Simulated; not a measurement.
# CuPdS2 (NaFeO2 type): one cell under locks on the spin (series 3), part 4 of 4

Aim: hold or release the moments of CuPdS2 (NaFeO2 type) in several ways at one fixed cell, and compare the energies. Cell and atoms stay fixed. This structure was made by substitution into a known type, so it needn't be the compound's stable form.

DFT LDA+U (U = 2 eV, J = 0.7 eV on Cu d, Pd d), plane waves, PAW. The steps go on from the part before.

### Step 6. Total moment held at first, then free, 1.50 μB per cell

File input.yaml:

```yaml
crystal:
  lattice:
    - [1.81807353, 1.04966524, 6.60030067]
    - [-1.81807353, 1.04966524, 6.60030067]
    - [0.0, -2.09933048, 6.60030067]
  atoms:
    - { symbol: Cu, position: [0.5, 0.5, 0.5], spin: 0.5 }
    - { symbol: Pd, position: [0.0, 0.0, 0.0], spin: 1.0 }
    - { symbol: S, position: [0.2667, 0.2667, 0.2667] }
    - { symbol: S, position: [0.7333, 0.7333, 0.7333] }
basis:
  ecutwfc: 420
  ecutrho_ratio: 4
kpoints:
  mp_grid: { grid: [6, 6, 6] }
hamiltonian:
  xc: lda
  hubbard:
    sites:
      - { site: 0, l: d, u: 2.0, j: 0.7 }
      - { site: 1, l: d, u: 2.0, j: 0.7 }
scf:
  occupations: { method: gaussian, width: 0.05 }
  lower_state_search: "off"
  max_iter: 150
output:
  forces: true
  stress: true
  eigenvalues: true
  populations: true
  hubbard: { sites: [{ site: 0, l: d }, { site: 1, l: d }] }
magnetization:
  spin_polarized: true
  initial_magnetization: 1.5
  spin_locking: { lock_magnetization: soft, n_iters: 6 }
```

The lock is temporary (n_iters 6) and is released on the way.

Command:

```console
$ dft run input.yaml --threads 2 --pin off --max-ram 3072MiB --backend cpu --events-out ev --progress --plain --runs-dir out
```

Output:

```text
Warning: output.stress: scf.convergence.dr2_threshold = 1e-7 eV (the SCF's general default) is looser than the 4e-10 eV advised for a printed stress (1e-10 eV for each atom of the cell: 4). What an SCF threshold leaves in a stress goes as its square root, and in the free energy as the threshold itself, and one threshold admits the most on a small cell: of the crystals measured, under no hybrid functional and no lock of the moments, on runs that ended without the residual-converged pass, on stresses that held no estimate of that error, the worst erred by over 100 MPa in a component at 1e-7 eV an atom and by under 5 at 1e-10. Set scf.convergence.dr2_threshold to 4e-10 eV or tighter. The threshold is an SCF's pass mark: one that does not reach it within its budget of iterations ends unconverged, or closes short of it on a stop that the run arms, and scf.convergence.dr2_threshold's page says what that costs each kind of run
Warning: RAYON_NUM_THREADS=2 ignored (pool sized by the plan → 2); use --threads N
basis.fft_grid_basis auto: the FFT boxes are laid along the combinations [[1, 0, -1], [0, 1, -1], [0, 0, 1]] of the cell's own vectors, 3.636, 3.636 and 6.926 Å long. The dense box has 25×25×48 points. Along the cell's own vectors, as sized, it would have 48×48×48, 3.69 times as many. Of the 12 symmetry operations that the crystal satisfies within crystal.symmetry.tolerance (time reversal apart; of a slab, those that keep its plane) the dense box along the cell's own vectors carries 12, and the one as laid loses 8 of those. basis.fft_grid_basis: typed keeps the cell's own vectors: state it where this run's energies or levels are differenced outside the engine with another run's, or held beside a run that keeps those vectors.
Cu: projections on atomic orbitals take those of the free atom [Ne] 3s2 3p6 3d10 4s1, of charge +0.00 (hamiltonian.pseudopotentials.projection_atoms); the dataset's partial waves leave at most 2.0e-6 of an orbital's norm unspanned inside its sphere
Pd: projections on atomic orbitals take those of the free atom [Ar 3d10] 4s2 4p6 4d10, of charge +0.00 (hamiltonian.pseudopotentials.projection_atoms); the dataset's partial waves leave at most 1.0e-5 of an orbital's norm unspanned inside its sphere
S: projections on atomic orbitals take those of the free atom [Ne] 3s2 3p4, of charge +0.00 (hamiltonian.pseudopotentials.projection_atoms); the dataset's partial waves leave at most 1.6e-7 of an orbital's norm unspanned inside its sphere
Engine: dft, aarch64-unknown-linux-gnu
Pseudopotentials: kind: paw
Pseudopotential: Cu, paw, valence charge 19, recommended cutoff 420 eV (normal), Cu.paw
Pseudopotential: Pd, paw, valence charge 18, recommended cutoff 420 eV (normal), Pd.paw
Pseudopotential: S, paw, valence charge 6, recommended cutoff 420 eV (normal), S.paw
Functional definition: SPW92
  exchange = slater_x
  correlation = pw_c
Crystal: 4 atoms, lattice volume = 75.575 Å³
Basis set: ecut = 420 eV, 1457 PW (Γ), FFT grids on a1−a3, a2−a3, a3
Bands: 31, of which v1, the nominal top of the filled ones, is band 25 counted from 1 (24 counted from 0)
Symmetry: 12 space group operations
Space group: R-3m (ITA 166), of the structure as read, at distance tolerance 4.2e-5 Å
Magnetic group: BNS 166.97 (UNI 1327), of the structure as read, at distance tolerance 4.2e-5 Å
k-points: 32 of 216
Non-local potential: Cu, projectors of the file, l = 0: 3, l = 1: 2, l = 2: 3, l = 3: 1
Non-local potential: Pd, projectors of the file, l = 0: 2, l = 1: 2, l = 2: 2, l = 3: 1
Non-local potential: S, projectors of the file, l = 0: 2, l = 1: 2, l = 2: 2
PAW form: soft (Blöchl's): semilocal exchange-correlation on the pseudo side does not see the compensation charge
PAW frozen core: Cu, regenerated for the run's functional, and the local potential with it (the file was generated under x = pbe(κ = 0.804, μ = 0.2195149727645171), c = pbe(β = 0.06672455060314922))
PAW frozen core: Pd, regenerated for the run's functional, and the local potential with it (the file was generated under x = pbe(κ = 0.804, μ = 0.2195149727645171), c = pbe(β = 0.06672455060314922))
PAW frozen core: S, regenerated for the run's functional, and the local potential with it (the file was generated under x = pbe(κ = 0.804, μ = 0.2195149727645171), c = pbe(β = 0.06672455060314922))
PAW one-centre angular grid: Cu, 590 points (default); XC on 64 Gauss nodes
PAW one-centre angular grid: Pd, 590 points (default); XC on 64 Gauss nodes
PAW one-centre angular grid: S, 110 points (default); XC on 64 Gauss nodes
Initial density: superposition of atomic densities (chi_scale 0.1, normalization cell, long waves kept (reshape's long-wave potential 0.27 eV rms))
Starting moments: Σ|m| = 1.5 μB on 2 of 4 sites
Initial wavefunctions: pseudopotential atomic-orbital guess
Functional: x = slater, c = lda
SCF iter   1: F=—  HF=-15147.134054 eV  |F-HF|=—  |Δ(HF+E_count)|=         —  Δρ=1.29e-1 (↑1.20e-1 ↓1.29e-1)  dr2=9.79e1  dr2_m=5.37e-1  M=1.500 μB ∫|m|=1.501 μB  β_m=0.30  ethr=3.10e-3  ⟨swp⟩=5.8  Hψ=7751  notcnv=0
preconditioner: auto → Kerker (q_TF=auto, 2.538 Å⁻¹)  [metal: Δε(μ)=0.014 eV  Ē_g=8.553 eV  σ=0.050 eV  W_gap=0.16  n_scr=22 (ndim 8)  ℏωp=24.5 eV  f_vac=0.007  D(μ)=6.39/eV (n_scr^D=68)]
spin=Collinear: Kerker preconditioning applied to the charge; magnetization (m = ρ↑ − ρ↓) channel mixes plain (no charge-response kernel on spin).
SCF iter   2: F=—  HF=-15137.976140 eV  |F-HF|=—  |Δ(HF+E_count)|=    9.16e0  Δρ=3.36e-2 (↑3.36e-2 ↓2.83e-2)  dr2=3.29e0  dr2_m=3.09e-1  M=1.500 μB ∫|m|=1.500 μB  β_m=0.32  ethr=3.10e-3  ⟨swp⟩=3.4  Hψ=4868  notcnv=0  defer=96
SCF iter   3: F=—  HF=-15137.755961 eV  |F-HF|=—  |Δ(HF+E_count)|=   2.20e-1  Δρ=2.48e-2 (↑1.82e-2 ↓2.48e-2)  dr2=1.34e0  dr2_m=1.86e-1  M=1.500 μB ∫|m|=1.500 μB  β_m=0.51  ethr=3.10e-3  ⟨swp⟩=2.0  Hψ=2921  notcnv=0  defer=114
SCF iter   4: F=—  HF=-15137.812569 eV  |F-HF|=—  |Δ(HF+E_count)|=   5.66e-2  Δρ=2.65e-2 (↑1.86e-2 ↓2.65e-2)  dr2=9.45e-1  dr2_m=2.14e-2  M=1.500 μB ∫|m|=1.500 μB  β_m=0.40  ethr=2.73e-3  ⟨swp⟩=2.5  Hψ=3222  notcnv=0  defer=121
SCF iter   5: F=—  HF=-15137.662726 eV  |F-HF|=—  |Δ(HF+E_count)|=   1.50e-1  Δρ=4.14e-3 (↑2.99e-3 ↓4.14e-3)  dr2=9.12e-2  dr2_m=7.83e-4  M=1.500 μB ∫|m|=1.500 μB  β_m=0.46  ethr=1.93e-3  ⟨swp⟩=2.0  Hψ=3235  notcnv=0  defer=122
SCF iter   6: F=—  HF=-15137.647441 eV  |F-HF|=—  |Δ(HF+E_count)|=   1.53e-2  Δρ=2.15e-3 (↑1.46e-3 ↓2.15e-3)  dr2=2.57e-2  dr2_m=3.54e-4  M=1.500 μB ∫|m|=1.500 μB  β_m=0.61  ethr=1.86e-4  ⟨swp⟩=2.5  Hψ=2951  notcnv=0  defer=122
SCF iter   7: F=—  HF=-15137.642488 eV  |F-HF|=—  |Δ(HF+E_count)|=   4.95e-3  Δρ=1.30e-3 (↑1.30e-3 ↓1.16e-3)  dr2=7.58e-3  dr2_m=7.95e-5  M=1.500 μB ∫|m|=1.500 μB  β_m=0.72  ethr=5.25e-5  ⟨swp⟩=2.3  Hψ=2682  notcnv=0  defer=122
SCF iter   8: F=—  HF=-15137.641783 eV  |F-HF|=—  |Δ(HF+E_count)|=   7.05e-4  Δρ=3.96e-4 (↑2.74e-4 ↓3.96e-4)  dr2=6.39e-4  dr2_m=1.16e-5  M=1.500 μB ∫|m|=1.500 μB  β_m=0.77  ethr=1.55e-5  ⟨swp⟩=1.9  Hψ=2107  notcnv=0  defer=122
SCF iter   9: F=—  HF=-15137.641702 eV  |F-HF|=—  |Δ(HF+E_count)|=   8.16e-5  Δρ=2.90e-4 (↑1.11e-4 ↓2.90e-4)  dr2=6.79e-5  dr2_m=7.69e-6  M=1.500 μB ∫|m|=1.500 μB  β_m=0.89  ethr=1.30e-6  ⟨swp⟩=2.0  Hψ=2548  notcnv=0  defer=122
SCF iter  10: F=—  HF=-15137.946105 eV  |F-HF|=—  |Δ(HF+E_count)|=         —  Δρ=1.54e-2 (↑1.54e-2 ↓1.29e-2)  dr2=4.76e-2  dr2_m=1.31e-1  M=0.451 μB ∫|m|=0.464 μB  β_m=0.89  ethr=1.39e-7  ⟨swp⟩=1.3  Hψ=2281  notcnv=0  defer=122
[... 1 line left out ...]
magnetisation lock released at iteration 10: constraint 0 (total_moment) let go, since its count of iterations ended; one Fermi level fills both spin channels from this iteration on; total moment +1.500 μB on the last held iteration's output density and +1.500 μB on this iteration's input density, against a target of +1.500 μB; at the last held iteration this SCF's convergence gates had not closed, dr2 furthest over its threshold, at 6.8e-5 eV against 1.0e-7 eV (among their readings dr2 stood at 6.8e-5 eV, dr2_m at 7.7e-6 eV, against a threshold of 1.0e-7 eV): the hold had not settled, and a moment that is lost after this release does not show that the target's state does not exist
[... 3 lines left out ...]
SCF iter  14: F=—  HF=-15138.049678 eV  |F-HF|=—  |Δ(HF+E_count)|=   1.79e-3  Δρ=1.25e-3 (↑1.25e-3 ↓9.61e-4)  dr2=6.98e-4  dr2_m=6.43e-4  M=0.026 μB ∫|m|=0.033 μB  β_m=0.74  ethr=2.04e-5  ⟨swp⟩=2.3  Hψ=3782  notcnv=0  defer=118
SCF iter  15: F=—  HF=-15138.049956 eV  |F-HF|=—  |Δ(HF+E_count)|=   2.77e-4  Δρ=3.10e-4 (↑3.10e-4 ↓2.10e-4)  dr2=3.05e-5  dr2_m=4.19e-5  M=0.008 μB ∫|m|=0.010 μB  β_m=0.74  ethr=1.42e-6  ⟨swp⟩=2.1  Hψ=2679  notcnv=0  defer=118
SCF iter  16: F=—  HF=-15138.049974 eV  |F-HF|=—  |Δ(HF+E_count)|=   1.84e-5  Δρ=1.11e-4 (↑9.43e-5 ↓1.11e-4)  dr2=1.96e-5  dr2_m=1.20e-6  M=0.001 μB ∫|m|=0.002 μB  β_m=0.87  ethr=6.22e-8  ⟨swp⟩=2.1  Hψ=3071  notcnv=0  defer=118
SCF iter  17: F=—  HF=-15138.049974 eV  |F-HF|=—  |Δ(HF+E_count)|=   5.84e-8  Δρ=3.08e-5 (↑2.81e-5 ↓3.08e-5)  dr2=1.79e-6  dr2_m=8.34e-8  M=0.000 μB ∫|m|=0.000 μB  β_m=0.87  ethr=4.01e-8  ⟨swp⟩=1.1  Hψ=1868  notcnv=0  defer=118
SCF iter  18: F=—  HF=-15138.049974 eV  |F-HF|=—  |Δ(HF+E_count)|=   2.08e-7  Δρ=1.26e-5 (↑1.26e-5 ↓1.22e-5)  dr2=4.79e-7  dr2_m=1.27e-9  M=-0.000 μB ∫|m|=0.000 μB  β_m=0.94  ethr=3.65e-9  ⟨swp⟩=2.0  Hψ=2396  notcnv=0  defer=118
iter 19 did not close the SCF: its close was put off for a magnetic moment that had not settled (scf_convergence_deferred on its scf_iter line)
SCF iter  19: F=-15138.049974 eV  HF=-15138.049974 eV  |F-HF|=6.68e-8  |Δ(HF+E_count)|=   2.89e-8  Δρ=3.99e-6 (↑3.99e-6 ↓3.93e-6)  dr2=7.24e-8  dr2_m=2.81e-10  M=-0.000 μB ∫|m|=0.000 μB  β_m=0.91  ethr=2.04e-10  ⟨swp⟩=9.0  Hψ=8287  notcnv=0
iter 20 did not close the SCF: its close was put off for a magnetic moment that had not settled (scf_convergence_deferred on its scf_iter line)
SCF iter  20: F=-15138.049974 eV  HF=-15138.049974 eV  |F-HF|=5.76e-9  |Δ(HF+E_count)|=   8.90e-9  Δρ=1.29e-6 (↑1.21e-6 ↓1.29e-6)  dr2=7.38e-9  dr2_m=1.06e-10  M=-0.000 μB ∫|m|=0.000 μB  β_m=0.94  ethr=1.48e-10  ⟨swp⟩=2.0  Hψ=5571  notcnv=0
SCF iter  21: F=-15138.049974 eV  HF=-15138.049974 eV  |F-HF|=5.86e-10  |Δ(HF+E_count)|=  6.95e-10  Δρ=3.96e-7 (↑3.36e-7 ↓3.96e-7)  dr2=5.75e-10  dr2_m=4.46e-12  M=-0.000 μB ∫|m|=0.000 μB  ethr=1.51e-11  ⟨swp⟩=1.8  Hψ=4354  notcnv=0
WARN: the starting moments were not kept: the SCF closed with an absolute magnetisation of 3.2e-6 μB, where they sum to 1.5 μB in size (2 sites). That is at most 0.1 of that sum. Measured as dr2_m measures the in/out step, that magnetisation stands 2.0e-12 eV from none, at or under the dr2_threshold of 1.0e-7 eV: it is no larger than a step whose dr2_m would equal this threshold. The system may hold no moment; this SCF shows only that its start led to no more than that. This run's magnetisation lock (magnetization.spin_locking) is set to have let go 3 iterations behind its n_iters, or sooner where its dr2_threshold is set and met; what is reported is the state after the release (see magnetization.spin_locking.decay_iters).
SCF 1 converged in 21 iterations: F = -15138.049974 eV  dr2 = 5.75e-10
SCF converged after 21 iterations
Magnetization: -0.0000 μB (24.5000 up, 24.5000 down)
Absolute magnetization: 0.0000 μB (∫|ρ↑−ρ↓|, with the PAW one-centre terms)
Spin contamination: 0.0000 ħ² per cell (⟨S²⟩ above its minimum at these occupations)
Per-site moments (μB) at R_I (Å): [(-1.7307760732178423e-7, 1.190586763552945), (-1.3488149239227847e-6, 1.022800808534514), (1.592942557467638e-7, 1.0228008085345142), (1.592942558339545e-7, 1.022800808534514)]
--- Magnetisation constraints (ε_frz = 1.0e-4 eV) ---
  site  kind          target   achieved (μB)  |Δ|max (μB)  g (eV/μB)  λ_eff  esc  ok  flags
  cell  total_moment  +1.5000  -0.0000        1.50e0       -0.00e0    0.000  0    —   released
Free energy (F): -15138.049974 eV
Harris-Foulkes:  -15138.049974 eV  (|F-HF|=5.86e-10)
Internal energy: -15138.046206 eV  (E = F + TS)
E sigma→0 (E₀):  -15138.048090 eV
Entropy (-TS):   -0.003768 eV (-0.942 meV/atom)
Fermi energy:    8.949110 eV
--- Per-component energies (eV) ---
  E_band       = -800.281164
  E_kinetic    = 1018.870051
  E_local      = -8271.278502  (includes V_loc(G=0)·N_el)
  E_nonlocal   = 692.174027
  E_hartree    = 3542.227639
  E_xc         = -441.909975
  E_vxc        = -492.768008  (∫ρ·V_xc dr)
  E_hubbard    = 0.622747  (on-site DFT+U / exact-exchange correction)
  E_vhub       = -10.982656  (the Hubbard potential's part of the band-sum identity)
  E_paw        = -6367.373256  (= ΣΔE_a)
  E_vpaw       = -820.751146  (= ΣTr[D̂ρ^β])
  E_aug_tail   = 0.000414  (compensation charges beyond the density's cutoff)
  E_ewald      = -5312.816139
  E_core_change = 1.436789  (= ΣΔE_core)
  E_smearing   = -0.003768  (= −TS)
  E_closure    = -0.000000  (closes the sum)
  Σ components = -15138.049974   (vs F -15138.049974, Δ=0.00e0)
--- DFT+U+J on-site energies (Liechtenstein; fll double counting; per corrected site; eV) ---
  site 0 (l=d): U=2.0000  J=0.7000  Tr N=9.8474  E_int=73.697008  E_dc=73.600327  E_U=0.096681
  site 1 (l=d): U=2.0000  J=0.7000  Tr N=8.9651  E_int=61.007144  E_dc=60.481078  E_U=0.526066
--- Forces (eV/Å), atoms counted from 1 ---
  atom   1  Cu    -0.00000000     0.00000000     0.00000000
  atom   2  Pd    -0.00000000     0.00000000     0.00000000
  atom   3  S      0.00000000     0.00000000    -0.34723751
  atom   4  S      0.00000000    -0.00000000     0.34723751
  max |Σ_I F_I| component: 5.55e-17 eV/Å
--- Stress (GPa, compression-positive) ---
      -13.695056       0.000000       0.000000
        0.000000     -13.695056      -0.000000
       -0.000000      -0.000000     -16.706465
  P = ⅓ Tr σ = -14.6989 GPa (-146.989 kbar)
--- Band table (eV; the first three rows and the last of 64) ---
  k-point 0 ↑: bands = ["-101.3106", "-75.7245", "-59.1977", "-59.1488", "-59.1488", "-41.5115", "-41.5115", "-41.4762", "-4.9762", "-3.5837", "2.6239", "3.6711", "3.6711", "5.4348", "5.4348", "6.0730", "6.8540", "6.8540", "6.9944", "7.0091", "7.0091", "7.2835", "7.9232", "7.9232", "10.2122", "10.3482", "10.3482", "13.5574", "16.1440", "16.1440", "16.4361"]
  k-point 1 ↑: bands = ["-101.3106", "-75.7243", "-59.1977", "-59.1490", "-59.1488", "-41.5148", "-41.5124", "-41.4758", "-4.7209", "-3.5704", "2.9698", "3.5812", "3.8167", "5.0196", "5.2850", "6.0608", "6.4847", "6.8257", "6.9129", "6.9762", "7.0074", "7.2064", "7.9872", "8.0100", "8.9516", "10.0226", "11.2887", "14.4279", "15.5357", "16.9382", "16.9465"]
  k-point 2 ↑: bands = ["-101.3107", "-75.7241", "-59.1977", "-59.1493", "-59.1489", "-41.5214", "-41.5140", "-41.4749", "-4.1211", "-3.5464", "3.2420", "3.8677", "4.0045", "4.1080", "5.3446", "5.7440", "6.1558", "6.5784", "6.7733", "6.8589", "7.1260", "7.1542", "7.4620", "7.7773", "8.8207", "9.7520", "12.0931", "13.6788", "14.2651", "15.5805", "17.4953"]
  k-point 31 ↓: bands = ["-101.3106", "-75.7245", "-59.1977", "-59.1488", "-59.1488", "-41.5115", "-41.5115", "-41.4762", "-4.8766", "-3.7648", "3.3808", "3.6887", "3.6887", "5.0502", "5.4444", "5.4444", "6.6319", "6.6319", "6.8997", "6.9911", "6.9911", "7.0012", "8.2933", "8.2933", "10.1275", "10.1275", "11.9747", "13.7112", "14.1669", "17.0383", "17.0383"]
Occupation matrices written to <dir>
--- Löwdin populations: 4 sites ---
  site symbol       q [e]    m [muB]
     0     Cu     18.5843    -0.0000
     1     Pd     16.9695    -0.0000
     2      S      6.5672    -0.0000
     3      S      6.5672    -0.0000
  spilling = 0.006361 (of n_electrons = 49.000000)
--- Occupation matrices: 2 shells (run DFT+U table (all-electron-ortho-atomic); ε = 2.45e-4) ---
  Cu0 d_3D: site group D3d (-3m)
  Cu0 d_3D up     Tr n = 4.9237  λ = 0.968 0.968 0.994 0.997 0.997  [2× xz 0.41 Eg(1.00) | z2 1.00 A1g(1.00) | 2× x2-y2 0.41 Eg(1.00)]
  Cu0 d_3D dn     Tr n = 4.9237  λ = 0.968 0.968 0.994 0.997 0.997  [2× xz 0.41 Eg(1.00) | z2 1.00 A1g(1.00) | 2× x2-y2 0.41 Eg(1.00)]
  Pd1 d_4D: site group D3d (-3m)
  Pd1 d_4D up     Tr n = 4.4826  λ = 0.763 0.763 0.985 0.985 0.985  [2× xz 0.33 (Eg 1.00) Eg(1.00) | z2 1.00 (T2g 1.00) A1g(1.00) | 2× x2-y2 0.33 (T2g 1.00) Eg(1.00)]
  Pd1 d_4D dn     Tr n = 4.4826  λ = 0.763 0.763 0.985 0.985 0.985  [2× xz 0.33 (Eg 1.00) Eg(1.00) | z2 1.00 (T2g 1.00) A1g(1.00) | 2× x2-y2 0.33 (T2g 1.00) Eg(1.00)]
  Tr n, λ and their labels are of the run-group-symmetrised matrices; stabiliser: 24 of 24 elements of G0×{1,Θ} (closed), max defect 1.2e-6 at τ = 5.2e-5
```

Wall time 18 s (2 threads of Arm Neoverse N1, shared host); peak memory 0.47 GiB.

It ends with no gap, pressure -14.7 GPa, no moment over 0.05 μB in any sphere, largest force component 0.35 eV/Å, 12 symmetry operations imposed.

The shells' filling, with natural orbitals sorted by occupation:

```csv
shell,channel,electrons,over 0.8,0.2 to 0.8,under 0.2
Cu 3d (atom 1),up,4.92,5,0,0
Cu 3d (atom 1),down,4.92,5,0,0
Pd 4d (atom 2),up,4.48,3,2,0
Pd 4d (atom 2),down,4.48,3,2,0
```

### Step 7. Results

The summary covers parts 1 to 4.

Energies count from the lowest free state and have the smearing extrapolated to zero; for held moments they are taken at the target, with the constraint's term.

| start | energy (meV/atom) | gap (eV) | pressure (GPa) | largest moment (μB) | SCF cycles | time |
| --- | --- | --- | --- | --- | --- | --- |
| ferromagnetic start, free, symmetry kept, no search (earlier series) | 0.0 | metal | -14.7 | 0.00 | 16 | 16 s |
| total moment held at first, then free, 1.50 μB per cell | 0.0 | metal | -14.7 | 0.00 | 21 | 18 s |
| antiferromagnetic start, free | 0.0 | metal | -14.7 | 0.00 | 22 | 46 s |
| site moments held (series factor 0.3; the input gives the size) [held] | 84.3 | metal | -13.9 | 0.60 | 35 | 25 s |
| total moment locked, 1.50 μB per cell [held] | 102.0 | metal | -13.2 | 0.50 | 13 | 13 s |
| total moment locked, 2.70 μB per cell [held] | 353.2 | metal | -9.9 | 0.82 | 22 | 38 s |

The 3 free runs end within about 1 meV/atom of each other. The cheapest of the held states in this table, «site moments held (series factor 0.3; the input gives the size)», lies +84 meV/atom from the lowest free state; part of that can come from another filling of the orbitals. The lowest state found need not be the ground state, and the geometry wasn't relaxed for any of them.
